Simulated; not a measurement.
# Ta2W3: from a guess to a relaxed structure, part 2 of 3

The task: take a trial cell of Ta2W3 to zero force and stress.

DFT PBE, scalar-relativistic, plane waves, PAW.

## (3) Coarse relaxation

input.yaml

```yaml
crystal:
  lattice:
    - [3.16429736, 1.82690794, 4.15210346]
    - [-3.16429736, 1.82690794, 4.15210346]
    - [0.0, -3.65381587, 4.15210346]
  atoms:
    - { symbol: Ta, position: [0.0, 0.0, 0.0] }
    - { symbol: Ta, position: [0.5, 0.5, 0.5] }
    - { symbol: W, position: [0.5, 0.5, 0.0] }
    - { symbol: W, position: [0.0, 0.5, 0.5] }
    - { symbol: W, position: [0.5, 0.0, 0.5] }
basis:
  ecutwfc: 420
kpoints:
  mp_grid: { grid: [3, 3, 3] }
hamiltonian:
  xc: pbe
scf:
  occupations: { method: gaussian, width: 0.1 }
  lower_state_search: "off"
output:
  forces: true
  stress: true
  eigenvalues: true
relax:
  adjacent_minimum: "off"
  f_tol: 0.04
  max_steps: 70
  cell: { stress_tol: 0.4 }
```

Started as:

```
$ dft run input.yaml --threads 1 --pin off --max-ram 2560MiB --backend cpu --events-out ev --progress --plain --runs-dir out
```

The program printed:

```text
Warning: RAYON_NUM_THREADS=1 ignored (pool sized by the plan → 1); use --threads N
Engine: dft, x86_64-unknown-linux-gnu
Pseudopotentials: kind: paw
Pseudopotential: Ta, paw, valence charge 13, recommended cutoff 420 eV (normal), Ta.paw
Pseudopotential: W, paw, valence charge 14, recommended cutoff 420 eV (normal), W.paw
Functional definition: PBE
  parameter kappa = 0.804
  parameter beta = 0.06672455060314922
  exchange = pbe_x(kappa = kappa, mu = beta*pi^2/3)
  correlation = pbe_c(beta = beta)
Crystal: 5 atoms, lattice volume = 144.017 Å³
Basis set: ecut = 420 eV, 2821 PW (Γ), exchange–correlation on 80×80×80 points (8 copies of the dense FFT grid, shifted against one another)
Bands: 41, of which v1, the nominal top of the filled ones, is band 34 counted from 1 (33 counted from 0)
Symmetry: 12 space group operations
Space group: R-3m (ITA 166), of the structure as read, at distance tolerance 5.2e-5 Å
k-points: 6 of 27
Non-local potential: Ta, projectors of the file, l = 0: 3, l = 1: 2, l = 2: 2, l = 3: 1
Non-local potential: W, projectors of the file, l = 0: 3, l = 1: 2, l = 2: 2, l = 3: 1
PAW form: soft (Blöchl's): semilocal exchange-correlation on the pseudo side does not see the compensation charge
PAW one-centre angular grid: Ta, 590 points (default); XC on 64 Gauss nodes
PAW one-centre angular grid: W, 590 points (default); XC on 64 Gauss nodes
Initial density: superposition of atomic densities (neutral atoms: chi_scale 0, normalization atom), corrected by the library's trained network
Initial wavefunctions: pseudopotential atomic-orbital guess
Functional: x = pbe(κ = 0.804, μ = 0.2195149727645171), c = pbe(β = 0.06672455060314922)
SCF iter   1: F=—  HF=-51007.335004 eV  |F-HF|=—  |Δ(HF+E_count)|=         —  Δρ=1.06e-2  dr2=3.24e-1  ethr=1.77e-3  ⟨swp⟩=4.7  Hψ=903  notcnv=0
preconditioner: auto → Resta (q_TF=auto, 2.408 Å⁻¹)  ε∞=37.0  [insulator: Δε(μ)=0.210 eV  Ē_g=2.731 eV  σ=0.100 eV  W_gap=0.86  n_scr=32 (ndim 8)  ℏωp=16.4 eV  f_vac=0.000  D(μ)=2.43/eV (n_scr^D=14)  ε∞_Penn≈37.0]
SCF iter   2: F=—  HF=-51007.301448 eV  |F-HF|=—  |Δ(HF+E_count)|=   3.36e-2  Δρ=4.89e-3  dr2=5.44e-2  ethr=4.77e-4  ⟨swp⟩=1.0  Hψ=294  notcnv=0  defer=1
SCF iter   3: F=—  HF=-51007.293691 eV  |F-HF|=—  |Δ(HF+E_count)|=   7.76e-3  Δρ=9.79e-4  dr2=1.85e-3  ethr=7.99e-5  ⟨swp⟩=2.0  Hψ=272  notcnv=0  defer=1
SCF iter   4: F=—  HF=-51007.293613 eV  |F-HF|=—  |Δ(HF+E_count)|=   7.82e-5  Δρ=2.59e-4  dr2=1.95e-4  ethr=2.73e-6  ⟨swp⟩=2.0  Hψ=311  notcnv=0  defer=1
SCF iter   5: F=—  HF=-51007.293613 eV  |F-HF|=—  |Δ(HF+E_count)|=   2.31e-7  Δρ=9.91e-5  dr2=2.72e-5  ethr=2.86e-7  ⟨swp⟩=2.0  Hψ=307  notcnv=0  defer=1
SCF iter   6: F=—  HF=-51007.293611 eV  |F-HF|=—  |Δ(HF+E_count)|=   1.89e-6  Δρ=4.10e-5  dr2=4.71e-6  ethr=4.00e-8  ⟨swp⟩=2.0  Hψ=315  notcnv=0  defer=2
SCF iter   7: F=—  HF=-51007.293611 eV  |F-HF|=—  |Δ(HF+E_count)|=   5.43e-7  Δρ=9.04e-6  dr2=1.24e-7  ethr=6.92e-9  ⟨swp⟩=2.0  Hψ=312  notcnv=0  defer=2
SCF iter   8: F=-51007.293612 eV  HF=-51007.293612 eV  |F-HF|=4.62e-9  |Δ(HF+E_count)|=   1.41e-7  Δρ=2.05e-6  dr2=6.31e-9  ethr=1.47e-10  ⟨swp⟩=11.0  Hψ=989  notcnv=0
SCF 1 converged in 8 iterations: F = -51007.293612 eV  dr2 = 6.31e-9
relax step   1: F+E_penalty+E_count = -51007.29361157 eV  Δ(F+E_penalty+E_count) = +0.000e0 eV  max|allowed force component| = 1.514e-29 eV/Å  Δτ_max = 0.0000 Å  P = -25.023 GPa  Ω = 144.017 Å³  (8 SCF iters, dr2 threshold 1.00e-7 eV, accepted)
Crystal: 5 atoms, lattice volume = 127.370 Å³
Basis set: ecut = 420 eV, 2455 PW (Γ), exchange–correlation on 80×80×80 points (8 copies of the dense FFT grid, shifted against one another)
Initial density: handed on by an earlier stage of this run
Initial wavefunctions: those handed on with the density
iter 1 solved again at ethr=5.00e-4 eV; its pass at ethr=3.10e-3 eV (dr2=3.40e-1 eV) is discarded
SCF iter   1: F=—  HF=-51009.882798 eV  |F-HF|=—  |Δ(HF+E_count)|=         —  Δρ=9.86e-3  dr2=3.42e-1  ethr=5.00e-4  ⟨swp⟩=1.0  Hψ=1359  notcnv=0
preconditioner: auto → Kerker (q_TF=auto, 2.457 Å⁻¹)  [metal: Δε(μ)=0.106 eV  Ē_g=3.180 eV  σ=0.100 eV  W_gap=0.49  n_scr=26 (ndim 8)  ℏωp=17.4 eV  f_vac=0.000  D(μ)=5.23/eV (n_scr^D=50)]
SCF iter   2: F=—  HF=-51009.837092 eV  |F-HF|=—  |Δ(HF+E_count)|=   4.57e-2  Δρ=4.63e-3  dr2=7.67e-2  ethr=5.00e-4  ⟨swp⟩=2.0  Hψ=279  notcnv=0
SCF iter   3: F=—  HF=-51009.821206 eV  |F-HF|=—  |Δ(HF+E_count)|=   1.59e-2  Δρ=1.38e-3  dr2=7.54e-3  ethr=1.13e-4  ⟨swp⟩=2.0  Hψ=295  notcnv=0
SCF iter   4: F=—  HF=-51009.819333 eV  |F-HF|=—  |Δ(HF+E_count)|=   1.87e-3  Δρ=4.28e-4  dr2=4.67e-4  ethr=1.11e-5  ⟨swp⟩=2.0  Hψ=315  notcnv=0
SCF iter   5: F=—  HF=-51009.819319 eV  |F-HF|=—  |Δ(HF+E_count)|=   1.42e-5  Δρ=1.12e-4  dr2=2.17e-5  ethr=6.87e-7  ⟨swp⟩=2.0  Hψ=303  notcnv=0
SCF iter   6: F=—  HF=-51009.819330 eV  |F-HF|=—  |Δ(HF+E_count)|=   1.06e-5  Δρ=2.06e-5  dr2=5.03e-7  ethr=3.20e-8  ⟨swp⟩=2.0  Hψ=329  notcnv=0
SCF iter   7: F=-51009.819330 eV  HF=-51009.819330 eV  |F-HF|=1.95e-8  |Δ(HF+E_count)|=   5.09e-7  Δρ=4.48e-6  dr2=2.46e-8  ethr=7.35e-10  ⟨swp⟩=8.0  Hψ=1016  notcnv=0
SCF 2 converged in 7 iterations: F = -51009.819330 eV  dr2 = 2.46e-8
relax step   2: F+E_penalty+E_count = -51009.81933043 eV  Δ(F+E_penalty+E_count) = -2.526e0 eV  max|allowed force component| = 1.397e-28 eV/Å  Δτ_max = 0.0000 Å  P = -17.598 GPa  Ω = 127.370 Å³  energy of the carried Pulay correction = +3.319e-3 eV  (7 SCF iters, dr2 threshold 5.00e-7 eV, accepted)
Crystal: 5 atoms, lattice volume = 113.966 Å³
Basis set: ecut = 420 eV, 2227 PW (Γ), exchange–correlation on 80×80×80 points (8 copies of the dense FFT grid, shifted against one another)
iter 1 solved again at ethr=1.92e-4 eV; its pass at ethr=3.10e-3 eV (dr2=1.31e-1 eV) is discarded
SCF iter   1: F=—  HF=-51011.201761 eV  |F-HF|=—  |Δ(HF+E_count)|=         —  Δρ=7.23e-3  dr2=1.31e-1  ethr=1.92e-4  ⟨swp⟩=1.0  Hψ=1456  notcnv=0
preconditioner: auto → Kerker (q_TF=auto, 2.503 Å⁻¹)  [metal: Δε(μ)=0.048 eV  Ē_g=3.604 eV  σ=0.100 eV  W_gap=0.26  n_scr=26 (ndim 8)  ℏωp=18.4 eV  f_vac=0.000  D(μ)=6.42/eV (n_scr^D=58)]
SCF iter   2: F=—  HF=-51011.182846 eV  |F-HF|=—  |Δ(HF+E_count)|=   1.89e-2  Δρ=4.22e-3  dr2=4.82e-2  ethr=1.92e-4  ⟨swp⟩=1.0  Hψ=246  notcnv=0
SCF iter   3: F=—  HF=-51011.170106 eV  |F-HF|=—  |Δ(HF+E_count)|=   1.27e-2  Δρ=1.09e-3  dr2=3.99e-3  ethr=7.09e-5  ⟨swp⟩=2.0  Hψ=302  notcnv=0
SCF iter   4: F=—  HF=-51011.169089 eV  |F-HF|=—  |Δ(HF+E_count)|=   1.02e-3  Δρ=3.91e-4  dr2=2.82e-4  ethr=5.87e-6  ⟨swp⟩=2.0  Hψ=304  notcnv=0
SCF iter   5: F=—  HF=-51011.169096 eV  |F-HF|=—  |Δ(HF+E_count)|=   7.31e-6  Δρ=9.99e-5  dr2=1.38e-5  ethr=4.15e-7  ⟨swp⟩=2.0  Hψ=298  notcnv=0
SCF iter   6: F=-51011.169104 eV  HF=-51011.169104 eV  |F-HF|=2.64e-7  |Δ(HF+E_count)|=   7.18e-6  Δρ=2.07e-5  dr2=4.55e-7  ethr=7.35e-10  ⟨swp⟩=6.3  Hψ=1235  notcnv=0
SCF 3 converged in 6 iterations: F = -51011.169104 eV  dr2 = 4.55e-7
relax step   3: F+E_penalty+E_count = -51011.16910387 eV  Δ(F+E_penalty+E_count) = -1.350e0 eV  max|allowed force component| = 4.670e-29 eV/Å  Δτ_max = 0.0000 Å  P = -4.592 GPa  Ω = 113.966 Å³  energy of the carried Pulay correction = +6.294e-3 eV  (6 SCF iters, dr2 threshold 5.00e-7 eV, accepted)
Crystal: 5 atoms, lattice volume = 108.931 Å³
Basis set: ecut = 420 eV, 2109 PW (Γ), exchange–correlation on 80×80×80 points (8 copies of the dense FFT grid, shifted against one another)
iter 1 solved again at ethr=2.45e-4 eV; its pass at ethr=3.10e-3 eV (dr2=1.66e-1 eV) is discarded
SCF iter   1: F=—  HF=-51011.370655 eV  |F-HF|=—  |Δ(HF+E_count)|=         —  Δρ=9.07e-3  dr2=1.67e-1  ethr=2.45e-4  ⟨swp⟩=1.0  Hψ=1411  notcnv=0
preconditioner: auto → Resta (q_TF=auto, 2.522 Å⁻¹)  ε∞=25.0  [insulator: Δε(μ)=0.101 eV  Ē_g=3.843 eV  σ=0.100 eV  W_gap=0.52  n_scr=26 (ndim 8)  ℏωp=18.8 eV  f_vac=0.000  D(μ)=6.22/eV (n_scr^D=58)  ε∞_Penn≈25.0]
SCF iter   2: F=—  HF=-51011.353206 eV  |F-HF|=—  |Δ(HF+E_count)|=   1.74e-2  Δρ=4.63e-3  dr2=3.71e-2  ethr=2.45e-4  ⟨swp⟩=1.3  Hψ=253  notcnv=0
preconditioner: auto → Kerker (q_TF=auto, 2.522 Å⁻¹)  [metal: Δε(μ)=0.081 eV  Ē_g=3.845 eV  σ=0.100 eV  W_gap=0.43  n_scr=26 (ndim 8)  ℏωp=18.8 eV  f_vac=0.000  D(μ)=6.35/eV (n_scr^D=58)]
SCF iter   3: F=—  HF=-51011.348993 eV  |F-HF|=—  |Δ(HF+E_count)|=   4.21e-3  Δρ=9.25e-4  dr2=1.35e-3  ethr=5.46e-5  ⟨swp⟩=1.8  Hψ=288  notcnv=0
SCF iter   4: F=—  HF=-51011.348955 eV  |F-HF|=—  |Δ(HF+E_count)|=   3.75e-5  Δρ=2.09e-4  dr2=9.55e-5  ethr=1.98e-6  ⟨swp⟩=2.0  Hψ=311  notcnv=0
SCF iter   5: F=—  HF=-51011.348968 eV  |F-HF|=—  |Δ(HF+E_count)|=   1.29e-5  Δρ=7.18e-5  dr2=9.85e-6  ethr=1.40e-7  ⟨swp⟩=2.0  Hψ=297  notcnv=0
SCF iter   6: F=-51011.348970 eV  HF=-51011.348970 eV  |F-HF|=9.72e-8  |Δ(HF+E_count)|=   1.46e-6  Δρ=1.69e-5  dr2=3.89e-7  ethr=7.35e-10  ⟨swp⟩=6.5  Hψ=1231  notcnv=0
SCF 4 converged in 6 iterations: F = -51011.348970 eV  dr2 = 3.89e-7
relax step   4: F+E_penalty+E_count = -51011.34896997 eV  Δ(F+E_penalty+E_count) = -1.799e-1 eV  max|allowed force component| = 7.363e-29 eV/Å  Δτ_max = 0.0000 Å  P = +5.264 GPa  Ω = 108.931 Å³  energy of the carried Pulay correction = +7.465e-3 eV  (6 SCF iters, dr2 threshold 5.00e-7 eV, accepted)
Crystal: 5 atoms, lattice volume = 112.883 Å³
Basis set: ecut = 420 eV, 2187 PW (Γ), exchange–correlation on 80×80×80 points (8 copies of the dense FFT grid, shifted against one another)
iter 1 solved again at ethr=4.25e-5 eV; its pass at ethr=3.10e-3 eV (dr2=2.89e-2 eV) is discarded
SCF iter   1: F=—  HF=-51011.414095 eV  |F-HF|=—  |Δ(HF+E_count)|=         —  Δρ=3.06e-3  dr2=2.82e-2  ethr=4.25e-5  ⟨swp⟩=1.7  Hψ=1154  notcnv=0
preconditioner: auto → Kerker (q_TF=auto, 2.507 Å⁻¹)  [metal: Δε(μ)=0.061 eV  Ē_g=3.701 eV  σ=0.100 eV  W_gap=0.32  n_scr=26 (ndim 8)  ℏωp=18.5 eV  f_vac=0.000  D(μ)=7.00/eV (n_scr^D=64)]
SCF iter   2: F=—  HF=-51011.410175 eV  |F-HF|=—  |Δ(HF+E_count)|=   3.92e-3  Δρ=1.65e-3  dr2=8.46e-3  ethr=4.15e-5  ⟨swp⟩=2.0  Hψ=261  notcnv=0
SCF iter   3: F=—  HF=-51011.408006 eV  |F-HF|=—  |Δ(HF+E_count)|=   2.17e-3  Δρ=4.49e-4  dr2=7.19e-4  ethr=1.24e-5  ⟨swp⟩=2.0  Hψ=309  notcnv=0
SCF iter   4: F=—  HF=-51011.407806 eV  |F-HF|=—  |Δ(HF+E_count)|=   2.00e-4  Δρ=1.58e-4  dr2=4.87e-5  ethr=1.06e-6  ⟨swp⟩=2.0  Hψ=303  notcnv=0
SCF iter   5: F=—  HF=-51011.407802 eV  |F-HF|=—  |Δ(HF+E_count)|=   3.83e-6  Δρ=4.43e-5  dr2=3.14e-6  ethr=7.16e-8  ⟨swp⟩=2.0  Hψ=290  notcnv=0
SCF iter   6: F=-51011.407804 eV  HF=-51011.407804 eV  |F-HF|=9.56e-8  |Δ(HF+E_count)|=   1.73e-6  Δρ=9.82e-6  dr2=1.18e-7  ethr=7.35e-10  ⟨swp⟩=7.8  Hψ=1082  notcnv=0
SCF 5 converged in 6 iterations: F = -51011.407804 eV  dr2 = 1.18e-7
relax step   5: F+E_penalty+E_count = -51011.40780430 eV  Δ(F+E_penalty+E_count) = -5.883e-2 eV  max|allowed force component| = 7.194e-29 eV/Å  Δτ_max = 0.0000 Å  P = -0.081 GPa  Ω = 112.883 Å³  energy of the carried Pulay correction = +6.509e-3 eV  (6 SCF iters, dr2 threshold 5.00e-7 eV, accepted)
Basis set: ecut = 420 eV, 2187 PW (Γ), exchange–correlation on 72×72×72 points (8 copies of the dense FFT grid, shifted against one another)
Initial wavefunctions: pseudopotential atomic-orbital guess (no wavefunctions were taken with the density)
iter 1 solved again at ethr=8.87e-8 eV; its pass at ethr=3.10e-3 eV (dr2=6.03e-5 eV) is discarded
SCF iter   1: F=—  HF=-51011.404714 eV  |F-HF|=—  |Δ(HF+E_count)|=         —  Δρ=2.91e-4  dr2=1.13e-5  ethr=8.87e-8  ⟨swp⟩=4.7  Hψ=1644  notcnv=0
preconditioner: auto → Kerker (q_TF=auto, 2.507 Å⁻¹)  [metal: Δε(μ)=0.046 eV  Ē_g=3.705 eV  σ=0.100 eV  W_gap=0.25  n_scr=26 (ndim 8)  ℏωp=18.5 eV  f_vac=0.000  D(μ)=7.26/eV (n_scr^D=64)]
SCF iter   2: F=—  HF=-51011.404771 eV  |F-HF|=—  |Δ(HF+E_count)|=   5.69e-5  Δρ=1.53e-4  dr2=3.15e-6  ethr=1.66e-8  ⟨swp⟩=1.0  Hψ=246  notcnv=0
SCF iter   3: F=—  HF=-51011.404788 eV  |F-HF|=—  |Δ(HF+E_count)|=   1.73e-5  Δρ=7.05e-6  dr2=3.43e-8  ethr=4.63e-9  ⟨swp⟩=2.2  Hψ=430  notcnv=0
SCF iter   4: F=—  HF=-51011.404788 eV  |F-HF|=—  |Δ(HF+E_count)|=   9.71e-9  Δρ=1.44e-6  dr2=4.77e-9  ethr=5.04e-11  ⟨swp⟩=2.2  Hψ=325  notcnv=0
iter 5 did not close the SCF: its close was put off for the readings that it lacked (scf_convergence_deferred on its scf_iter line)
SCF iter   5: F=-51011.404788 eV  HF=-51011.404788 eV  |F-HF|=2.18e-11  |Δ(HF+E_count)|=  7.13e-10  Δρ=6.76e-7  dr2=1.12e-9  ethr=7.01e-12  ⟨swp⟩=2.0  Hψ=286  notcnv=0
SCF iter   6: F=-51011.404788 eV  HF=-51011.404788 eV  |F-HF|=5.09e-11  |Δ(HF+E_count)|=  2.33e-10  Δρ=2.22e-7  dr2=1.34e-10  ethr=1.65e-12  ⟨swp⟩=3.7  Hψ=778  notcnv=0
SCF 6 converged in 6 iterations: F = -51011.404788 eV  dr2 = 1.34e-10
relax step   6: F+E_penalty+E_count = -51011.40478811 eV  Δ(F+E_penalty+E_count) = +3.016e-3 eV  max|allowed force component| = 2.255e-28 eV/Å  Δτ_max = 0.0000 Å  P = -0.101 GPa  Ω = 112.883 Å³  stress off target by 3.52e-1 GPa  SCF on the basis re-selected at this cell (its energy is not comparable with the rows above)  (6 SCF iters)
basis re-selected at this cell: Δ(F+E_penalty+E_count) = +3.016e-3 eV, ΔP = -0.021 GPa vs the last step (what re-selecting the basis moved, of the pressure what is left beyond the Pulay correction that the steps carried, after the strain that the cell walked since its last selection, with what the two solves' SCF thresholds leave and, on support functions, any second-order correction that the steps lacked; it is no measure of the basis error at this ecutwfc). The dense FFT grid was sized anew with the basis: this SCF ran on 36×36×36 points, the steps before it on 40×40×40, so part of this shift can come from that change (see relax.cell in the input reference). This SCF's stress stands 3.52e-1 GPa from its target on what of the cell is left free (relax.cell.stress_tol is 4.00e-1 GPa) and its largest allowed force component is 2.26e-28 eV/Å (relax.f_tol is 4.00e-2 eV/Å): within both
SCF converged after 6 iterations
Free energy (F): -51011.404788 eV
Harris-Foulkes:  -51011.404788 eV  (|F-HF|=5.09e-11)
Internal energy: -51011.368491 eV  (E = F + TS)
E sigma→0 (E₀):  -51011.386639 eV
Entropy (-TS):   -0.036298 eV (-7.260 meV/atom)
Fermi energy:    14.421799 eV
--- Per-component energies (eV) ---
  E_band       = -890.827292
  E_kinetic    = 2071.924704
  E_local      = -5068.609021  (includes V_loc(G=0)·N_el)
  E_nonlocal   = 38.399631
  E_hartree    = 1891.066119
  E_xc         = -1229.641572
  E_vxc        = -1113.855547  (∫ρ·V_xc dr)
  E_paw        = -42481.352944  (= ΣΔE_a)
  E_vpaw       = -600.820101  (= ΣTr[D̂ρ^β])
  E_aug_tail   = 0.000113  (compensation charges beyond the density's cutoff)
  E_ewald      = -6233.155520
  E_smearing   = -0.036298  (= −TS)
  E_closure    = -0.000000  (closes the sum)
  Σ components = -51011.404788   (vs F -51011.404788, Δ=0.00e0)
--- Forces (eV/Å), atoms counted from 1 ---
  atom   1  Ta     0.00000000     0.00000000     0.00000000
  atom   2  Ta     0.00000000     0.00000000     0.00000000
  atom   3  W     -0.00000000    -0.00000000     0.00000000
  atom   4  W      0.00000000    -0.00000000    -0.00000000
  atom   5  W      0.00000000     0.00000000    -0.00000000
  max |Σ_I F_I| component: 1.18e-28 eV/Å
--- Stress (GPa, compression-positive) ---
        0.024514      -0.000000      -0.000000
       -0.000000       0.024514      -0.000000
       -0.000000      -0.000000      -0.352429
  P = ⅓ Tr σ = -0.1011 GPa (-1.011 kbar)
--- Band table (eV; the first three rows and the last of 6) ---
  k-point 0: bands = ["-59.0689", "-58.9870", "-58.9870", "-53.8236", "-52.9863", "-24.0060", "-23.6239", "-23.6239", "-23.5488", "-23.3654", "-23.3654", "-23.0029", "-22.8635", "-22.8635", "-20.6067", "-20.0528", "-20.0528", "-19.5021", "-19.5021", "-19.3640", "6.7313", "9.2020", "9.6673", "9.6673", "10.8629", "11.0246", "11.0246", "11.2270", "12.0926", "12.0926", "14.4614", "14.4614", "15.9866", "16.4572", "16.4572", "16.6669", "16.7862", "16.7862", "17.0095", "17.4425", "17.4425"]
  k-point 1: bands = ["-59.0515", "-59.0042", "-58.9869", "-53.8241", "-52.9868", "-23.8233", "-23.5140", "-23.5044", "-23.4651", "-23.3737", "-23.3657", "-23.1339", "-23.1034", "-22.8872", "-20.6085", "-20.1402", "-20.0791", "-19.5569", "-19.5031", "-19.4040", "7.8711", "9.7189", "10.6763", "10.7960", "11.2227", "11.3770", "11.8463", "12.0940", "12.1779", "12.7576", "13.6771", "14.0823", "14.2845", "14.4287", "14.8933", "15.1648", "15.5079", "15.6450", "15.8761", "16.4807", "16.8050"]
  k-point 2: bands = ["-59.0512", "-59.0043", "-58.9869", "-53.8241", "-52.9873", "-23.7943", "-23.5226", "-23.4766", "-23.4643", "-23.3883", "-23.3415", "-23.1317", "-23.1102", "-22.8815", "-20.6086", "-20.1403", "-20.0792", "-19.5596", "-19.5558", "-19.4493", "8.2860", "10.1279", "10.4948", "10.8669", "11.4923", "11.8422", "11.9115", "12.0788", "12.4783", "13.1758", "13.3697", "13.8864", "14.1942", "14.5075", "14.7742", "15.0621", "15.3442", "15.5780", "15.6688", "16.1341", "16.7484"]
  k-point 5: bands = ["-59.0510", "-59.0043", "-58.9869", "-53.8241", "-52.9879", "-23.7772", "-23.5115", "-23.4628", "-23.4461", "-23.3799", "-23.3408", "-23.1331", "-23.1177", "-22.8821", "-20.6086", "-20.1403", "-20.0792", "-19.5623", "-19.5609", "-19.5423", "9.0294", "9.9242", "11.1471", "11.2518", "11.4810", "11.9130", "12.3774", "12.4670", "12.6876", "12.8024", "13.0317", "13.4206", "13.9468", "13.9473", "14.3826", "14.8941", "15.2247", "15.3959", "15.6182", "16.0663", "16.7235"]
--- Relaxed structure (5 steps of the walk, 5 accepted, 1 SCFs on fresh bases) ---
  F+E_penalty+E_count = -51011.40478811 eV   max|allowed force component| = 2.255e-28 eV/Å   (the final SCF, on the basis selected at the relaxed cell)
  cell:  # Å, volume = 112.8833 Å³
    - [2.764434089779246, 1.596046767602645, 4.2640923238166835]
    - [-2.764434089779246, 1.596046767602645, 4.264092323816684]
    - [-1.5272992555577593e-17, -3.192093530070432, 4.264092325738658]
  atoms:
    - { symbol: Ta, position: [5.715676625243091e-34, 6.582994027957503e-34, 6.096625236472255e-34] }
    - { symbol: Ta, position: [0.4999999999999999, 0.49999999999999994, 0.49999999999999994] }
    - { symbol: W, position: [0.4999999999999999, 0.4999999999999999, -1.1102230246251565e-16] }
    - { symbol: W, position: [0.0, 0.49999999999999994, 0.5] }
    - { symbol: W, position: [0.5, 0.0, 0.5] }
```

It took 10 s on 1 thread of Intel Xeon Platinum 8488C (Sapphire Rapids), shared host; peak memory 0.43 GiB.

Step by step:

| step | E - E(step 1) (eV/cell) | largest force component (eV/Å) | pressure (GPa) | volume (Å³) |
| --- | --- | --- | --- | --- |
| 1 | 0.0000 | 0.0000 | -25.02 | 144.02 |
| 2 | -2.5257 | 0.0000 | -17.60 | 127.37 |
| 3 | -3.8755 | 0.0000 | -4.59 | 113.97 |
| 4 | -4.0554 | 0.0000 | 5.26 | 108.93 |
| 5 | -4.1142 | 0.0000 | -0.08 | 112.88 |
| 6 | -4.1112 | 0.0000 | -0.10 | 112.88 |

Step 1 is the start. Step 6 repeats the geometry before it on a plane-wave basis chosen anew for that cell, so its energy need not be comparable with the rows above.

Lengths and angles in the start's conventional setting:

|  | before | after | change |
| --- | --- | --- | --- |
| a (Å) | 6.329 | 5.529 | -12.6 % |
| b (Å) | 6.329 | 5.529 | -12.6 % |
| c (Å) | 12.456 | 12.792 | +2.7 % |
| volume (Å³/atom) | 28.80 | 22.58 | -21.6 % |
| shortest distance (Å) | 2.765 | 2.663 | -3.7 % |
| space group (0.01 Å) | R-3m | R-3m | same |

The run keeps the 12 symmetry operations of the start, so it could not have lowered the symmetry.

## (4) Another rough relaxation

The end of the coarse run is made exact in the group found at a tolerance of 0.06 Å and reduced to its primitive cell.

input.yaml: that of step 3 with these lines changed.

```diff
@@ -2,5 +2,5 @@
   lattice:
-    - [3.16429736, 1.82690794, 4.15210346]
-    - [-3.16429736, 1.82690794, 4.15210346]
-    - [0.0, -3.65381587, 4.15210346]
+    - [2.7644340898, 1.5960467659, 4.2640923245]
+    - [-2.7644340898, 1.5960467659, 4.2640923245]
+    - [0.0, -3.1920935318, 4.2640923245]
   atoms:
@@ -14,3 +14,3 @@
 kpoints:
-  mp_grid: { grid: [3, 3, 3] }
+  mp_grid: { grid: [6, 6, 6] }
 hamiltonian:
```

Started as:

```
$ dft run input.yaml --threads 1 --pin off --max-ram 2560MiB --backend cpu --events-out ev --progress --plain --runs-dir out
```

The program printed (excerpt; [...] marks lines left out):

```text
[...]
relax step   5: F+E_penalty+E_count = -51011.45053366 eV  Δ(F+E_penalty+E_count) = -3.481e-4 eV  max|allowed force component| = 1.609e-28 eV/Å  Δτ_max = 0.0000 Å  P = +0.070 GPa  Ω = 113.851 Å³  stress off target by 1.38e-1 GPa  SCF on the basis re-selected at this cell (its energy is not [...]
SCF converged after 7 iterations
Free energy (F): -51011.450534 eV
[...]
E sigma→0 (E₀):  -51011.436181 eV
[...]
    - [-2.743081811037236, 1.5837190220115145, 4.367857830811123]
    - [5.2424717417989635e-18, -3.167438044023029, 4.367857830811123]
  atoms:
    - { symbol: Ta, position: [1.337104629879507e-35, 5.823663946219541e-36, 1.035153491282324e-35] }
    - { symbol: Ta, position: [0.5000000000000001, 0.5000000000000001, 0.5000000000000001] }
    - { symbol: W, position: [0.5, 0.5, 5.551115123125783e-17] }
    - { symbol: W, position: [5.551115123125783e-17, 0.5, 0.5] }
    - { symbol: W, position: [0.5, 5.551115123125783e-17, 0.5] }
```

It took 26 s on 1 thread of Intel Xeon Platinum 8488C (Sapphire Rapids), shared host; peak memory 0.49 GiB.

(Continued in part 3 of 3.)
